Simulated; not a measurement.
**C2H3AgN, charge +1: a pair, distance and angle**

How does the energy of C2H3AgN, charge +1 change over two coordinates at once? A grid of runs gives the map.

Method: RKS PBE0-D4/def2-SVPD; program: unnamed code.

## (1) Starting geometry

7 atoms, charge 1, spin multiplicity 1.

Atoms are counted from 1 here; the program's logs count them from 0.

Bond lengths: Ag1–N4 2.090 Å, C2–C3 1.444 Å, C2–H5 1.108 Å, C2–H6 1.108 Å, C2–H7 1.108 Å, C3–N4 1.166 Å. Angles: C3–C2–H5 109.7°, C3–C2–H6 109.7°, C3–C2–H7 109.8°, H5–C2–H6 109.2°, H5–C2–H7 109.2°, H6–C2–H7 109.2°, C2–C3–N4 179.9°, Ag1–N4–C3 179.6°.

Coordinates:

```
atom    x (Å)    y (Å)    z (Å)
 Ag1  -3.6009   0.0574  -0.2442
  C2   1.0878  -0.0171   0.0721
  C3  -0.3533   0.0050  -0.0194
  N4  -1.5166   0.0231  -0.0949
  H5   1.5081  -0.5733  -0.7889
  H6   1.4789   1.0193   0.0624
  H7   1.3959  -0.5145   1.0129
```

This geometry comes from a loose relaxation at PBE in a small basis, which is not shown.

## (2) The minimum at this level

input.yaml

```yaml
crystal:
  periodic: [false, false, false]
  atoms:
    - { symbol: Ag, position_ang: [-3.600861, 0.057405, -0.244166] }
    - { symbol: C, position_ang: [1.087772, -0.017143, 0.072116] }
    - { symbol: C, position_ang: [-0.353277, 0.005009, -0.019436] }
    - { symbol: "N", position_ang: [-1.516565, 0.023113, -0.094904] }
    - { symbol: H, position_ang: [1.508149, -0.573285, -0.788915] }
    - { symbol: H, position_ang: [1.478881, 1.019331, 0.062414] }
    - { symbol: H, position_ang: [1.395902, -0.514531, 1.012891] }
total_charge: 1
basis:
  gaussian: { orbitals: def2-SVPD }
hamiltonian:
  xc: pbe0
  dispersion: d4
output:
  forces: true
relax:
  f_tol: 0.003
  max_steps: 120
```

Launch:

```console
dft run input.yaml --threads 1 --pin off --max-ram 2560MiB --backend cpu --events-out ev --progress --plain --runs-dir out
```

The log of the run, shortened:

```text
Warning: RAYON_NUM_THREADS=1 ignored (pool sized by the plan → 1); use --threads N
[...]
Functional definition: PBE0
[...]
1057 factors; their error is unknown
[...]
mean field -7598.03982883 eV, -279.2228135730 hartree, gradient 1.2e-5 eV, S^2 0.000000; 0 other end points of the search recorded, 0 dependent functions left out
[...]
reference -7598.03986984 eV, -279.2228150804 hartree; 20, 20 occupied and 98, 98 virtual orbitals, 1057 factors
relax step   1: F+E_penalty+E_count = -7598.12968578 eV  Δ(F+E_penalty+E_count) = +0.000e0 eV  max|allowed force component| = 1.835e0 eV/Å  Δτ_max = 0.0000 Å  (28 SCF iters, accepted)
[...]
relax step   4: F+E_penalty+E_count = -7598.14726433 eV  Δ(F+E_penalty+E_count) = -1.713e-5 eV  max|allowed force component| = 3.991e-3 eV/Å  Δτ_max = 0.0017 Å  (33 SCF iters, accepted)
[...]
relax step   5: F+E_penalty+E_count = -7598.14727259 eV  Δ(F+E_penalty+E_count) = -8.255e-6 eV  max|allowed force component| = 6.170e-4 eV/Å  Δτ_max = 0.0029 Å  (33 SCF iters, accepted)
1057 factors; their error is unknown
[...]
mean field -7598.05751460 eV, -279.2234635133 hartree, gradient 7.0e-6 eV, S^2 0.000000; 1 other end points of the search recorded, 0 dependent functions left out
[...]
reference -7598.05755539 eV, -279.2234650121 hartree; 20, 20 occupied and 98, 98 virtual orbitals, 1057 factors
Total energy: -7598.14731337 eV, -279.2267635571 hartree
Atom 0 at    -3.612622     0.056893    -0.239917 Å, force    -0.000017    -0.000037     0.000278 eV/Å
Atom 1 at     1.089851    -0.017160     0.072205 Å, force    -0.000617     0.000090    -0.000418 eV/Å
Atom 2 at    -0.349108     0.005424    -0.022696 Å, force     0.000304    -0.000070     0.000430 eV/Å
Atom 3 at    -1.499338     0.023489    -0.098681 Å, force     0.000009     0.000065    -0.000425 eV/Å
Atom 4 at     1.506287    -0.569805    -0.781988 Å, force     0.000493    -0.000020     0.000036 eV/Å
Atom 5 at     1.475451     1.012268     0.063661 Å, force     0.000180     0.000015     0.000027 eV/Å
Atom 6 at     1.389480    -0.511209     1.007415 Å, force    -0.000353    -0.000042     0.000072 eV/Å
Dipole moment:     0.507078    -0.007936     0.033282 e Å
```

Run time: 22 s. Hardware: 1 thread of Arm Neoverse V2, shared host; peak memory 0.22 GiB.

Relaxation path:

```
step  energy from step 1 (eV)  largest force component (eV/Å)
   1                   0.0000                          1.8353
   2                  -0.0166                          0.1753
   3                  -0.0176                          0.0136
   4                  -0.0176                          0.0040
   5                  -0.0176                          0.0006
```

Close pairs (by a distance rule), those that changed most:

```
  bond  before (Å)  after (Å)  change (Å)
Ag1–N4       2.090      2.118      +0.028
 C3–N4       1.166      1.153      -0.013
 C2–H7       1.108      1.099      -0.009
 C2–H5       1.108      1.099      -0.009
 C2–H6       1.108      1.099      -0.009
 C2–C3       1.444      1.442      -0.002
```

## (3) Reference: C2H3N by itself, as typed

input.yaml

```yaml
crystal:
  periodic: [false, false, false]
  atoms:
    - { symbol: C, position_ang: [1.089851, -0.01716, 0.072205] }
    - { symbol: C, position_ang: [-0.349108, 0.005424, -0.022696] }
    - { symbol: "N", position_ang: [-1.499338, 0.023489, -0.098681] }
    - { symbol: H, position_ang: [1.506287, -0.569805, -0.781988] }
    - { symbol: H, position_ang: [1.475451, 1.012268, 0.063661] }
    - { symbol: H, position_ang: [1.38948, -0.511209, 1.007415] }
basis:
  gaussian: { orbitals: def2-SVPD }
hamiltonian:
  xc: pbe0
  dispersion: d4
output:
  forces: true
```

Launch:

```console
dft run input.yaml --threads 1 --pin off --max-ram 2560MiB --backend cpu --events-out ev --progress --plain --runs-dir out
```

The log of the run, shortened:

```text
Warning: RAYON_NUM_THREADS=1 ignored (pool sized by the plan → 1); use --threads N
[...]
Functional definition: PBE0
[...]
705 factors; their error is unknown
[...]
mean field -3605.45341081 eV, -132.4979689833 hartree, gradient 3.1e-5 eV, S^2 0.000000; 0 other end points of the search recorded, 0 dependent functions left out
[...]
reference -3605.45343322 eV, -132.4979698066 hartree; 11, 11 occupied and 73, 73 virtual orbitals, 705 factors
Total energy: -3605.50647369 eV, -132.4999190079 hartree
Atom 0 at     1.089851    -0.017160     0.072205 Å, force     0.245319    -0.003743     0.015553 eV/Å
Atom 1 at    -0.349108     0.005424    -0.022696 Å, force    -0.065631     0.000971    -0.003898 eV/Å
Atom 2 at    -1.499338     0.023489    -0.098681 Å, force    -0.382474     0.005995    -0.025144 eV/Å
Atom 3 at     1.506287    -0.569805    -0.781988 Å, force     0.065012     0.032296     0.058080 eV/Å
Atom 4 at     1.475451     1.012268     0.063661 Å, force     0.066554    -0.064200     0.006462 eV/Å
Atom 5 at     1.389480    -0.511209     1.007415 Å, force     0.071220     0.028681    -0.051053 eV/Å
Dipole moment:     0.833767    -0.013088     0.055020 e Å
```

Run time: 1.2 s. Hardware: 1 thread of Arm Neoverse V2, shared host; peak memory 0.12 GiB.

## (4) The part Ag+ alone, at the geometry typed

input.yaml

```yaml
crystal:
  periodic: [false, false, false]
  atoms:
    - { symbol: Ag, position_ang: [-3.612622, 0.056893, -0.239917] }
total_charge: 1
basis:
  gaussian: { orbitals: def2-SVPD }
hamiltonian:
  xc: pbe0
```

Launch:

```console
dft run input.yaml --threads 1 --pin off --max-ram 2560MiB --backend cpu --events-out ev --progress --plain --runs-dir out
```

The log of the run:

```text
Warning: RAYON_NUM_THREADS=1 ignored (pool sized by the plan → 1); use --threads N
Engine: dft, aarch64-unknown-linux-gnu
Functional definition: PBE0
  parameter a = 0.25
  parameter kappa = 0.804
  parameter beta = 0.06672455060314922
  exchange = (1 - a)*pbe_x(kappa = kappa, mu = beta*pi^2/3) + a*exact_x
  correlation = pbe_c(beta = beta)
352 factors; their error is unknown
mean field evaluation 1: about -3984.2350 eV, gradient 5.1e1 eV
mean field evaluation 2: about -3982.4877 eV, gradient 6.8e1 eV
mean field evaluation 4: about -3990.4084 eV, gradient 2.9e-1 eV
mean field evaluation 8: about -3990.5161 eV, gradient 2.2e-4 eV
mean field -3990.51612257 eV, -146.6487626356 hartree, gradient 1.2e-5 eV, S^2 0.000000; 0 other end points of the search recorded, 0 dependent functions left out
reference -3990.51613210 eV, -146.6487629857 hartree; 9, 9 occupied and 25, 25 virtual orbitals, 352 factors
Total energy: -3990.51613210 eV, -146.6487629857 hartree
```

Run time: 0.39 s. Hardware: 1 thread of Arm Neoverse V2, shared host; peak memory 0.071 GiB.

## (5) Setting up the map

The axes are (1) distance N4···Ag1: 11 values from 1.779 to 3.779 Å; (2) turn of Ag1 about N4: 11 values from −90 to 90 °.

Nothing else is relaxed (both partners rigid). Energies count from the ion and the molecule far apart, frozen as in the relaxed pair, each in its own basis (no counterpoise correction).

Of the runs on the grid, 3 are shown in the steps below; the others differ only in the two coordinates.

## (6) Grid point distance N4···Ag1 = 1.989 Å, turn of Ag1 about N4 = 72°

input.yaml

```yaml
crystal:
  periodic: [false, false, false]
  atoms:
    - { symbol: Ag, position_ang: [-1.983046, 0.547587, -1.955417] }
    - { symbol: C, position_ang: [1.089851, -0.01716, 0.072205] }
    - { symbol: C, position_ang: [-0.349108, 0.005424, -0.022696] }
    - { symbol: "N", position_ang: [-1.499338, 0.023489, -0.098681] }
    - { symbol: H, position_ang: [1.506287, -0.569805, -0.781988] }
    - { symbol: H, position_ang: [1.475451, 1.012268, 0.063661] }
    - { symbol: H, position_ang: [1.38948, -0.511209, 1.007415] }
total_charge: 1
basis:
  gaussian: { orbitals: def2-SVPD }
hamiltonian:
  xc: pbe0
  dispersion: d4
output:
  forces: true
```

Launch:

```console
dft run input.yaml --threads 1 --pin off --max-ram 2560MiB --backend cpu --events-out ev --progress --plain --runs-dir out
```

The log of the run, shortened:

```text
Warning: RAYON_NUM_THREADS=1 ignored (pool sized by the plan → 1); use --threads N
[...]
Functional definition: PBE0
[...]
1057 factors; their error is unknown
[...]
mean field -7597.35946398 eV, -279.1978106259 hartree, gradient 2.1e-5 eV, S^2 0.000000; 0 other end points of the search recorded, 0 dependent functions left out
[...]
reference -7597.35950524 eV, -279.1978121425 hartree; 20, 20 occupied and 98, 98 virtual orbitals, 1057 factors
Total energy: -7597.46132728 eV, -279.2015540332 hartree
Atom 0 at    -1.983046     0.547587    -1.955417 Å, force    -1.010399     0.504984    -1.776267 eV/Å
Atom 1 at     1.089851    -0.017160     0.072205 Å, force     0.064967    -0.006430     0.141832 eV/Å
Atom 2 at    -0.349108     0.005424    -0.022696 Å, force     1.828898    -0.125243     0.429848 eV/Å
Atom 3 at    -1.499338     0.023489    -0.098681 Å, force    -0.925104    -0.317113     1.099117 eV/Å
Atom 4 at     1.506287    -0.569805    -0.781988 Å, force     0.015628    -0.041089     0.041374 eV/Å
Atom 5 at     1.475451     1.012268     0.063661 Å, force     0.010724     0.000544     0.043257 eV/Å
Atom 6 at     1.389480    -0.511209     1.007415 Å, force     0.015286    -0.015653     0.020839 eV/Å
Dipole moment:     0.699759     0.029792    -0.100038 e Å
```

Wall time 3.6 s (1 thread of Arm Neoverse V2, shared host); peak memory 0.21 GiB.

Energy on the map's scale: −139 kJ/mol.

## (7) Grid point distance N4···Ag1 = 2.150 Å, turn of Ag1 about N4 = 0°

Changes to input.yaml since step 6:

```diff
@@ -3,3 +3,3 @@
   atoms:
-    - { symbol: Ag, position_ang: [-1.983046, 0.547587, -1.955417] }
+    - { symbol: Ag, position_ang: [-3.644286, 0.057394, -0.242033] }
     - { symbol: C, position_ang: [1.089851, -0.01716, 0.072205] }
```

Launch:

```console
dft run input.yaml --threads 1 --pin off --max-ram 2560MiB --backend cpu --events-out ev --progress --plain --runs-dir out
```

The log of the run, shortened:

```text
Warning: RAYON_NUM_THREADS=1 ignored (pool sized by the plan → 1); use --threads N
[...]
Functional definition: PBE0
[...]
1057 factors; their error is unknown
[...]
mean field -7598.05433040 eV, -279.2233464959 hartree, gradient 1.2e-5 eV, S^2 0.000000; 0 other end points of the search recorded, 0 dependent functions left out
[...]
reference -7598.05437119 eV, -279.2233479948 hartree; 20, 20 occupied and 98, 98 virtual orbitals, 1057 factors
Total energy: -7598.14368772 eV, -279.2266303169 hartree
Atom 0 at    -3.644286     0.057394    -0.242033 Å, force     0.221880    -0.003544     0.015099 eV/Å
Atom 1 at     1.089851    -0.017160     0.072205 Å, force     0.005809    -0.000015     0.000012 eV/Å
Atom 2 at    -0.349108     0.005424    -0.022696 Å, force    -0.016435     0.000200    -0.000680 eV/Å
Atom 3 at    -1.499338     0.023489    -0.098681 Å, force    -0.213871     0.003441    -0.014710 eV/Å
Atom 4 at     1.506287    -0.569805    -0.781988 Å, force     0.001185     0.000805     0.001432 eV/Å
Atom 5 at     1.475451     1.012268     0.063661 Å, force     0.000916    -0.001585     0.000127 eV/Å
Atom 6 at     1.389480    -0.511209     1.007415 Å, force     0.000515     0.000697    -0.001281 eV/Å
Dipole moment:     0.493909    -0.007729     0.032406 e Å
```

It took 3.7 s on 1 thread of Arm Neoverse V2, shared host; peak memory 0.21 GiB.

That is −205 kJ/mol from the zero.

## (8) Point distance N4···Ag1 = 2.993 Å, turn of Ag1 about N4 = 72°

Changes to input.yaml since step 7:

```diff
@@ -3,3 +3,3 @@
   atoms:
-    - { symbol: Ag, position_ang: [-3.644286, 0.057394, -0.242033] }
+    - { symbol: Ag, position_ang: [-2.22721, 0.812139, -2.892653] }
     - { symbol: C, position_ang: [1.089851, -0.01716, 0.072205] }
```

Launch:

```console
dft run input.yaml --threads 1 --pin off --max-ram 2560MiB --backend cpu --events-out ev --progress --plain --runs-dir out
```

The log of the run, shortened:

```text
Warning: RAYON_NUM_THREADS=1 ignored (pool sized by the plan → 1); use --threads N
[...]
Functional definition: PBE0
[...]
1057 factors; their error is unknown
[...]
mean field -7596.90638706 eV, -279.1811603564 hartree, gradient 1.3e-5 eV, S^2 0.000000; 0 other end points of the search recorded, 0 dependent functions left out
[...]
reference -7596.90642268 eV, -279.1811616652 hartree; 20, 20 occupied and 98, 98 virtual orbitals, 1057 factors
Total energy: -7597.00121375 eV, -279.1846451729 hartree
Atom 0 at    -2.227210     0.812139    -2.892653 Å, force     0.069523    -0.228630     0.815596 eV/Å
Atom 1 at     1.089851    -0.017160     0.072205 Å, force     0.165805     0.013579     0.075296 eV/Å
Atom 2 at    -0.349108     0.005424    -0.022696 Å, force     0.745150    -0.007801     0.008566 eV/Å
Atom 3 at    -1.499338     0.023489    -0.098681 Å, force    -1.116461     0.279071    -0.999800 eV/Å
Atom 4 at     1.506287    -0.569805    -0.781988 Å, force     0.048603    -0.024786     0.073303 eV/Å
Atom 5 at     1.475451     1.012268     0.063661 Å, force     0.042601    -0.038692     0.050636 eV/Å
Atom 6 at     1.389480    -0.511209     1.007415 Å, force     0.044778     0.007260    -0.023597 eV/Å
Dipole moment:     0.454065     0.141295    -0.494877 e Å
```

Wall time 3.4 s (1 thread of Arm Neoverse V2, shared host); peak memory 0.21 GiB.

That is −94 kJ/mol from the zero.

## (9) The map

121 points were computed. Energies in kJ/mol, from the ion and the molecule far apart, frozen as in the relaxed pair, each in its own basis (no counterpoise correction):

| turn of Ag1 about N4 (°) ↓, distance N4···Ag1 (Å) → | 1.779 | 1.859 | 1.989 | 2.150 | 2.334 | 2.537 | 2.758 | 2.993 | 3.243 | 3.505 | 3.779 |
| --- | --- | --- | --- | --- | --- | --- | --- | --- | --- | --- | --- |
| 90 | 10 | −45 | −98 | −124 | −127 | −116 | −99 | −81 | −63 | −49 | −38 |
| 72 | −52 | −98 | −139 | −155 | −151 | −136 | −115 | −94 | −76 | −61 | −49 |
| 54 | −87 | −130 | −165 | −177 | −169 | −150 | −128 | −106 | −87 | −71 | −58 |
| 36 | −109 | −150 | −183 | −192 | −182 | −161 | −138 | −115 | −94 | −78 | −65 |
| 18 | −122 | −162 | −194 | −201 | −190 | −169 | −144 | −120 | −99 | −82 | −69 |
| 0 | −126 | −166 | −197 | −205 | −193 | −171 | −146 | −122 | −101 | −84 | −70 |
| −18 | −122 | −162 | −194 | −201 | −190 | −169 | −144 | −120 | −99 | −82 | −69 |
| −36 | −110 | −150 | −183 | −192 | −182 | −161 | −138 | −115 | −94 | −78 | −65 |
| −54 | −87 | −129 | −165 | −177 | −169 | −150 | −128 | −106 | −86 | −71 | −58 |
| −72 | −51 | −97 | −138 | −155 | −150 | −135 | −115 | −94 | −76 | −61 | −49 |
| −90 | 12 | −43 | −96 | −122 | −125 | −115 | −98 | −79 | −62 | −48 | −37 |

On the same grid, largest force on an atom (eV/Å):

```
turn of Ag1 about N4 (°) ↓, distance N4···Ag1 (Å) →  1.779  1.859  1.989  2.150  2.334  2.537  2.758  2.993  3.243  3.505  3.779
                                                 90    8.9    6.0    2.9    2.1    1.8    1.8    1.7    1.5    1.3    1.1    0.9
                                                 72    7.4    4.8    2.1    1.6    1.7    1.8    1.7    1.5    1.3    1.1    0.9
                                                 54    6.9    4.3    1.7    1.0    1.6    1.7    1.7    1.5    1.3    1.1    0.9
                                                 36    6.6    4.1    1.5    0.7    1.4    1.5    1.5    1.3    1.1    1.0    0.8
                                                 18    6.5    3.9    1.4    0.4    1.1    1.3    1.3    1.2    1.0    0.9    0.8
                                                  0    6.4    3.9    1.4    0.2    1.0    1.2    1.2    1.1    1.0    0.8    0.7
                                                −18    6.5    3.9    1.4    0.4    1.1    1.3    1.3    1.2    1.0    0.9    0.8
                                                −36    6.6    4.1    1.5    0.7    1.4    1.5    1.5    1.3    1.1    1.0    0.8
                                                −54    6.9    4.3    1.7    1.0    1.6    1.7    1.7    1.5    1.2    1.1    0.9
                                                −72    7.4    4.8    2.1    1.5    1.7    1.8    1.7    1.5    1.3    1.1    0.9
                                                −90    8.9    6.0    3.0    2.0    1.8    1.8    1.7    1.5    1.3    1.1    0.9
```

## (10) Summary of results

```
                       quantity                                                                                                                                                      value
                   lowest point                                                                                        distance N4···Ag1 = 2.150 Å, turn of Ag1 about N4 = 0°, −205 kJ/mol
         highest computed point                                                                      distance N4···Ag1 = 1.779 Å, turn of Ag1 about N4 = −90°, 217 kJ/mol above the lowest
largest force on an atom (eV/Å)  0.2 at distance N4···Ag1 = 2.150 Å, turn of Ag1 about N4 = 0° to 8.9 at distance N4···Ag1 = 1.779 Å, turn of Ag1 about N4 = −90°; 0.2 at the lowest point
        time for the whole task                                                                                                                           9.1 min on 1 thread, shared host
```

**Reading.** The lowest computed point is at distance N4···Ag1 = 2.150 Å, turn of Ag1 about N4 = 0°, −205 kJ/mol from the ion and the molecule far apart, frozen as in the relaxed pair, each in its own basis (no counterpoise correction). The grid is coarse, so the lowest point of the scanned range may lie between grid points; coordinates that were held can hide deeper minima. No other kind of well shows on this grid. The highest computed point, distance N4···Ag1 = 1.779 Å, turn of Ag1 about N4 = −90°, lies 217 kJ/mol above the lowest. Round the minimum the two coordinates are nearly uncoupled. No counterpoise correction was made, so wells between separate parts tend to come out somewhat too deep.
